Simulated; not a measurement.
# MoSe: a scan of the volume, part 3 of 4

The task, for MoSe: follow energy and moments against volume.

DFT r2SCAN+U, scalar-relativistic, plane waves, PAW.

## (4) V/V0 = 0.92, start: ferromagnetic

input.yaml reads:

```yaml
crystal:
  lattice:
    - [3.8952905039, 0.0, 0.0]
    - [-1.9476452519, 3.3734205315, 0.0]
    - [0.0, 0.0, 6.6322159093]
  atoms:
    - { symbol: Mo, position: [0.0, 0.0, 0.0], spin: 2.0 }
    - { symbol: Mo, position: [0.0, 0.0, 0.5], spin: 2.0 }
    - { symbol: Se, position: [0.3333333333, 0.6666666667, 0.25] }
    - { symbol: Se, position: [0.6666666667, 0.3333333333, 0.75] }
basis:
  ecutwfc: 500
kpoints:
  mp_grid: { grid: [12, 12, 6] }
hamiltonian:
  xc: r2scan
  hubbard: { sites: [{ species: Mo, l: d, u_eff: 4.38 }] }
scf:
  occupations: { method: gaussian, width: 0.1 }
output:
  forces: true
  stress: true
  eigenvalues: true
  populations: true
magnetization:
  spin_polarized: true
```

Started as:

```
$ dft run input.yaml --threads 1 --pin off --max-ram 2560MiB --backend cpu --events-out ev --progress --plain --runs-dir out
```

Output:

```text
Warning: RAYON_NUM_THREADS=1 ignored (pool sized by the plan → 1); use --threads N
Mo: projections on atomic orbitals take those of the free atom [Ar 3d10] 4s2 4p6 4d5 5s1, of charge +0.00 (hamiltonian.pseudopotentials.projection_atoms); the dataset's partial waves leave at most 6.0e-6 of an orbital's norm unspanned inside its sphere
Se: projections on atomic orbitals take those of the free atom [Ar] 3d10 4s2 4p4, of charge +0.00 (hamiltonian.pseudopotentials.projection_atoms); the dataset's partial waves leave at most 2.3e-6 of an orbital's norm unspanned inside its sphere
Engine: dft, x86_64-unknown-linux-gnu
Pseudopotentials: kind: paw
Pseudopotential: Mo, paw, valence charge 14, recommended cutoff 500 eV (meta_gga), Mo.paw
Pseudopotential: Se, paw, valence charge 16, recommended cutoff 500 eV (meta_gga), Se.paw
Functional definition: r2SCAN
  parameter k0 = 0.174
  parameter k1 = 0.065
  parameter a1 = 4.9479
  exchange = r2scan_x(k0 = k0, k1 = k1, a1 = a1)
  correlation = r2scan_c
Crystal: 4 atoms, lattice volume = 87.150 Å³
Basis set: ecut = 500 eV, 2203 PW (Γ), exchange–correlation on 120×120×200 points (64 copies of the dense FFT grid, shifted against one another)
Bands: 39, of which v1, the nominal top of the filled ones, is band 30 counted from 1 (29 counted from 0)
Symmetry: 24 space group operations
Space group: P63/mmc (ITA 194), of the structure as read, at distance tolerance 4.4e-5 Å
Magnetic group: BNS 194.263 (UNI 1493), of the structure as read, at distance tolerance 4.4e-5 Å
k-points: 76 of 864
Non-local potential: Mo, projectors of the file, l = 0: 3, l = 1: 2, l = 2: 2, l = 3: 1
Non-local potential: Se, projectors of the file, l = 0: 2, l = 1: 2, l = 2: 3, l = 3: 1
PAW form: soft (Blöchl's): semilocal exchange-correlation on the pseudo side does not see the compensation charge
PAW frozen core: Mo, regenerated for the run's functional (the file was generated under x = pbe(κ = 0.804, μ = 0.2195149727645171), c = pbe(β = 0.06672455060314922))
PAW frozen core: Se, regenerated for the run's functional (the file was generated under x = pbe(κ = 0.804, μ = 0.2195149727645171), c = pbe(β = 0.06672455060314922))
PAW one-centre angular grid: Mo, 590 points (default); XC on 160 Gauss nodes
PAW one-centre angular grid: Se, 590 points (default); XC on 160 Gauss nodes
Initial density: superposition of atomic densities (chi_scale 0.1, normalization cell)
Starting moments: Σ|m| = 4 μB on 2 of 4 sites
Initial wavefunctions: pseudopotential atomic-orbital guess
Functional: x = r2scan, c = r2scan; τ floored in thin density (d = 2e-4 eV/Å³)
SCF iter   1: F=—  HF=-20882.164734 eV  |F-HF|=—  |Δ(HF+E_count)|=         —  Δρ=4.31e-2 (↑3.31e-2 ↓4.31e-2)  dr2=3.01e0  dr2_τ=1.51e-1  dr2_m=7.64e-1  M=6.444 μB ∫|m|=6.542 μB  β_m=1.00  ethr=3.10e-3  ⟨swp⟩=5.6  Hψ=20589  notcnv=0
preconditioner: auto → Kerker (q_TF=auto, 2.564 Å⁻¹)  [metal: Δε(μ)=0.006 eV  Ē_g=8.719 eV  σ=0.100 eV  W_gap=0.04  n_scr=22 (ndim 8)  ℏωp=19.5 eV  f_vac=0.000  D(μ)=3.30/eV (n_scr^D=22)]
spin=Collinear: Kerker preconditioning applied to the charge; magnetization (m = ρ↑ − ρ↓) channel mixes plain (no charge-response kernel on spin).
SCF iter   2: F=—  HF=-20884.601121 eV  |F-HF|=—  |Δ(HF+E_count)|=    2.44e0  Δρ=2.47e-2 (↑1.30e-2 ↓2.47e-2)  dr2=1.16e0  dr2_τ=1.96e-2  dr2_m=1.49e-1  M=7.438 μB ∫|m|=7.699 μB  β_m=1.00  ethr=3.10e-3  ⟨swp⟩=2.1  Hψ=11300  notcnv=0  defer=301  κ⁻¹=1.0e0(r=1)
SCF iter   3: F=—  HF=-20885.188506 eV  |F-HF|=—  |Δ(HF+E_count)|=   5.87e-1  Δρ=1.13e-2 (↑9.07e-3 ↓1.13e-2)  dr2=1.40e-1  dr2_τ=1.42e-2  dr2_m=5.67e-2  M=7.954 μB ∫|m|=8.337 μB  β_m=1.00  ethr=1.93e-3  ⟨swp⟩=2.1  Hψ=9108  notcnv=0  defer=285  κ⁻¹=1.6e-2(r=2)
SCF iter   4: F=—  HF=-20885.638270 eV  |F-HF|=—  |Δ(HF+E_count)|=   4.50e-1  Δρ=5.69e-3 (↑5.69e-3 ↓3.55e-3)  dr2=4.06e-2  dr2_τ=1.91e-3  dr2_m=6.40e-3  M=8.000 μB ∫|m|=8.547 μB  β_m=1.00  ethr=2.33e-4  ⟨swp⟩=2.0  Hψ=8993  notcnv=0  defer=283  κ⁻¹=4.5e-3(r=3)
SCF iter   5: F=—  HF=-20885.880627 eV  |F-HF|=—  |Δ(HF+E_count)|=   2.42e-1  Δρ=2.11e-3 (↑2.11e-3 ↓1.29e-3)  dr2=7.69e-3  dr2_τ=2.05e-4  dr2_m=8.15e-4  M=8.000 μB ∫|m|=8.631 μB  β_m=1.20  ethr=6.77e-5  ⟨swp⟩=2.7  Hψ=11150  notcnv=0  defer=271
Mixer restart at iter 5: flushing history
spin-set hold released at iteration 5 (site moments contracting): the magnetisation degrees of freedom join the quasi-Newton model from the next iteration; the mixer history was flushed
SCF iter   6: F=—  HF=-20886.010947 eV  |F-HF|=—  |Δ(HF+E_count)|=   1.30e-1  Δρ=1.49e-3 (↑1.49e-3 ↓1.10e-3)  dr2=6.19e-3  dr2_τ=6.34e-5  dr2_m=1.74e-4  M=8.000 μB ∫|m|=8.696 μB  β_m=1.20  ethr=1.28e-5  ⟨swp⟩=2.6  Hψ=10048  notcnv=0  defer=270  κ⁻¹=1.0e0(r=1)
SCF iter   7: F=—  HF=-20886.149628 eV  |F-HF|=—  |Δ(HF+E_count)|=   1.39e-1  Δρ=6.43e-4 (↑5.89e-4 ↓6.43e-4)  dr2=1.82e-3  dr2_τ=1.54e-5  dr2_m=2.95e-5  M=8.000 μB ∫|m|=8.831 μB  β_m=1.20  ethr=1.03e-5  ⟨swp⟩=2.2  Hψ=11384  notcnv=0  defer=273  κ⁻¹=2.4e-3(r=2)
SCF iter   8: F=—  HF=-20886.149793 eV  |F-HF|=—  |Δ(HF+E_count)|=   1.65e-4  Δρ=4.33e-4 (↑3.83e-4 ↓4.33e-4)  dr2=8.23e-4  dr2_τ=5.27e-6  dr2_m=7.23e-6  M=8.000 μB ∫|m|=8.823 μB  β_m=1.20  ethr=3.03e-6  ⟨swp⟩=2.3  Hψ=9776  notcnv=0  defer=268  κ⁻¹=1.5e-3(r=3)
SCF iter   9: F=—  HF=-20886.149915 eV  |F-HF|=—  |Δ(HF+E_count)|=   1.23e-4  Δρ=2.27e-4 (↑2.25e-4 ↓2.27e-4)  dr2=2.30e-4  dr2_τ=2.08e-6  dr2_m=3.80e-6  M=8.000 μB ∫|m|=8.824 μB  β_m=1.20  ethr=1.37e-6  ⟨swp⟩=2.7  Hψ=8988  notcnv=0  defer=268  κ⁻¹=5.2e-4(r=4)
SCF iter  10: F=—  HF=-20886.149941 eV  |F-HF|=—  |Δ(HF+E_count)|=   2.56e-5  Δρ=1.30e-4 (↑1.30e-4 ↓1.27e-4)  dr2=7.28e-5  dr2_τ=5.60e-7  dr2_m=8.15e-7  M=8.000 μB ∫|m|=8.828 μB  β_m=1.20  ethr=3.83e-7  ⟨swp⟩=2.0  Hψ=7124  notcnv=0  defer=268  κ⁻¹=2.0e-4(r=5)
SCF iter  11: F=—  HF=-20886.149949 eV  |F-HF|=—  |Δ(HF+E_count)|=   7.67e-6  Δρ=6.58e-5 (↑6.29e-5 ↓6.58e-5)  dr2=1.61e-5  dr2_τ=2.00e-7  dr2_m=3.52e-7  M=8.000 μB ∫|m|=8.829 μB  β_m=1.20  ethr=1.21e-7  ⟨swp⟩=2.0  Hψ=10080  notcnv=0  defer=271  κ⁻¹=5.5e-5(r=6)
SCF iter  12: F=—  HF=-20886.149957 eV  |F-HF|=—  |Δ(HF+E_count)|=   8.01e-6  Δρ=3.49e-5 (↑3.23e-5 ↓3.49e-5)  dr2=3.76e-6  dr2_τ=5.39e-8  dr2_m=2.46e-8  M=8.000 μB ∫|m|=8.828 μB  β_m=1.20  ethr=2.68e-8  ⟨swp⟩=2.0  Hψ=7486  notcnv=0  defer=270  κ⁻¹=5.5e-6(r=7)
SCF iter  13: F=—  HF=-20886.149958 eV  |F-HF|=—  |Δ(HF+E_count)|=   1.12e-6  Δρ=2.01e-5 (↑2.01e-5 ↓1.72e-5)  dr2=8.65e-7  dr2_τ=1.30e-8  dr2_m=1.91e-8  M=8.000 μB ∫|m|=8.827 μB  β_m=1.20  ethr=6.27e-9  ⟨swp⟩=2.0  Hψ=9908  notcnv=0  defer=270  κ⁻¹=1.8e-6(r=8)
SCF iter  14: F=—  HF=-20886.149959 eV  |F-HF|=—  |Δ(HF+E_count)|=   6.97e-7  Δρ=9.32e-6 (↑9.12e-6 ↓9.32e-6)  dr2=2.27e-7  dr2_τ=5.18e-9  dr2_m=1.15e-9  M=8.000 μB ∫|m|=8.827 μB  β_m=1.20  ethr=1.44e-9  ⟨swp⟩=2.4  Hψ=7473  notcnv=0  defer=270  κ⁻¹=5.5e-7(r=8)
SCF iter  15: F=-20886.149958 eV  HF=-20886.149958 eV  |F-HF|=1.93e-8  |Δ(HF+E_count)|=   1.24e-7  Δρ=4.49e-6 (↑4.12e-6 ↓4.49e-6)  dr2=6.38e-8  dr2_τ=6.67e-10  dr2_m=2.49e-10  M=8.000 μB ∫|m|=8.827 μB  ethr=1.67e-10  ⟨swp⟩=8.5  Hψ=20711  notcnv=0
SCF 1 converged in 15 iterations: F = -20886.149958 eV  dr2 = 6.38e-8
this state was not tested for a lower state beside it, because the mixer in use, unlike msr1, does not test its closes by its own steps (another_mixer; see scf.mixing.algorithm and scf.lower_state_search)
SCF converged after 15 iterations
Magnetization: 8.0000 μB (34.0000 up, 26.0000 down)
Absolute magnetization: 8.7981 μB (∫|ρ↑−ρ↓|, with the PAW one-centre terms)
Spin contamination: 0.3203 ħ² per cell (⟨S²⟩ above its minimum at these occupations)
Per-site moments (μB) at R_I (Å): [(3.3419735666441777, 1.1525596718444628), (3.3419735666441754, 1.1525596718444628), (-0.17473293101629928, 1.1525596718444628), (-0.17473293101629925, 1.1525596718444628)]
Free energy (F): -20886.149958 eV
Harris-Foulkes:  -20886.149958 eV  (|F-HF|=1.93e-8)
Internal energy: -20886.146219 eV  (E = F + TS)
E sigma→0 (E₀):  -20886.148089 eV
Entropy (-TS):   -0.003740 eV (-0.935 meV/atom)
Fermi energy:    12.920621 eV
--- Per-component energies (eV) ---
  E_band       = -1035.355787
  E_kinetic    = 1126.447964
  E_local      = -6704.223587  (includes V_loc(G=0)·N_el)
  E_nonlocal   = -892.265748
  E_hartree    = 3006.871990
  E_xc         = -554.361857
  E_vxc        = -725.378718  (∫ρ·V_xc dr)
  E_hubbard    = 3.195520  (on-site DFT+U / exact-exchange correction)
  E_vhub       = -15.160813  (the Hubbard potential's part of the band-sum identity)
  E_paw        = -10290.750196  (= ΣΔE_a)
  E_vpaw       = 116.331321  (= ΣTr[D̂ρ^β])
  E_aug_tail   = -0.000405  (compensation charges beyond the density's cutoff)
  E_vtau       = 45.144556  (kinetic-family band-sum trace: ∫τ·v_τ [+ j·A + Jᵃ·Aᵃ] dr)
  E_ewald      = -6577.087952
  E_core_change = -3.971948  (= ΣΔE_core)
  E_smearing   = -0.003740  (= −TS)
  E_closure    = -0.000000  (closes the sum)
  Σ components = -20886.149958   (vs F -20886.149958, Δ=0.00e0)
--- Forces (eV/Å), atoms counted from 1 ---
  atom   1  Mo    -0.00000000    -0.00000000     0.00000000
  atom   2  Mo     0.00000000    -0.00000000     0.00000000
  atom   3  Se    -0.00000000     0.00000000     0.00000000
  atom   4  Se     0.00000000    -0.00000000     0.00000000
  max |Σ_I F_I| component: 4.63e-18 eV/Å
--- Stress (GPa, compression-positive) ---
        6.846877      -0.000000       0.000000
       -0.000000       6.846877       0.000000
        0.000000       0.000000       7.860749
  P = ⅓ Tr σ = 7.1848 GPa (71.848 kbar)
--- Band table (eV; the first three rows and the last of 152) ---
  k-point 0 ↑: bands = ["-51.1841", "-51.1817", "-36.3542", "-36.3542", "-36.3536", "-36.3536", "-36.3476", "-36.3476", "-36.3473", "-36.3473", "-36.3473", "-36.3467", "-24.9139", "-24.7812", "-24.7812", "-24.7648", "-24.7648", "-24.7461", "-2.3265", "-1.2579", "5.1978", "6.8411", "6.9505", "6.9505", "8.2895", "8.2895", "8.5468", "8.5468", "10.3094", "10.3094", "10.5078", "10.7959", "10.7959", "11.3965", "14.0168", "14.9269", "14.9269", "15.6392", "19.2689"]
  k-point 1 ↑: bands = ["-51.1831", "-51.1806", "-36.3541", "-36.3541", "-36.3536", "-36.3536", "-36.3476", "-36.3476", "-36.3474", "-36.3474", "-36.3473", "-36.3468", "-24.9038", "-24.7801", "-24.7801", "-24.7659", "-24.7659", "-24.7583", "-2.2664", "-1.3458", "5.3746", "6.8721", "7.0314", "7.0314", "8.3546", "8.3546", "8.4056", "8.4056", "9.8003", "9.8003", "10.1504", "11.0332", "11.4478", "11.4478", "14.5514", "14.7117", "14.7117", "15.9507", "19.4760"]
  k-point 2 ↑: bands = ["-51.1807", "-51.1790", "-36.3540", "-36.3540", "-36.3537", "-36.3537", "-36.3475", "-36.3475", "-36.3474", "-36.3474", "-36.3472", "-36.3469", "-24.8752", "-24.7910", "-24.7772", "-24.7772", "-24.7690", "-24.7690", "-2.0961", "-1.5700", "5.8525", "6.8278", "7.2662", "7.2662", "8.0483", "8.0483", "8.5457", "8.5457", "9.2660", "9.2660", "9.6625", "10.3099", "12.3680", "12.3680", "14.1247", "14.1247", "15.6424", "16.4921", "19.9488"]
  k-point 75 ↓: bands = ["-48.2261", "-48.2261", "-36.3799", "-36.3799", "-36.3799", "-36.3799", "-36.3782", "-36.3782", "-36.3766", "-36.3766", "-36.3765", "-36.3765", "-21.4385", "-21.4385", "-21.4065", "-21.4065", "-21.4055", "-21.4055", "-1.2947", "-1.2947", "7.7277", "7.7277", "7.9718", "7.9718", "8.9596", "8.9596", "15.7018", "15.7018", "16.8010", "16.8010", "16.9740", "16.9740", "17.3942", "17.3942", "18.8412", "18.8412", "19.3222", "19.3222", "19.4535"]
Occupation matrices written to <dir>
--- Löwdin populations: 4 sites ---
  site symbol       q [e]    m [muB]
     0     Mo     13.4070     4.2344
     1     Mo     13.4070     4.2344
     2     Se     16.5086    -0.2843
     3     Se     16.5086    -0.2843
  spilling = 0.002814 (of n_electrons = 60.000000)
```

It took 68 s on 1 thread of Intel Xeon Platinum 8488C (Sapphire Rapids), shared host; peak memory 1.1 GiB.

Result: -5221.5370 eV/atom at zero smearing, pressure 7.18 GPa and no gap on the mesh. Site moments in spheres: Mo +3.34 (×2), Se -0.17 (×2) μB; cell moment 8.00 μB. The log warns that the count of filled bands differs between k-points; that the state wasn't tested for a lower one.

(Continued in part 4 of 4.)
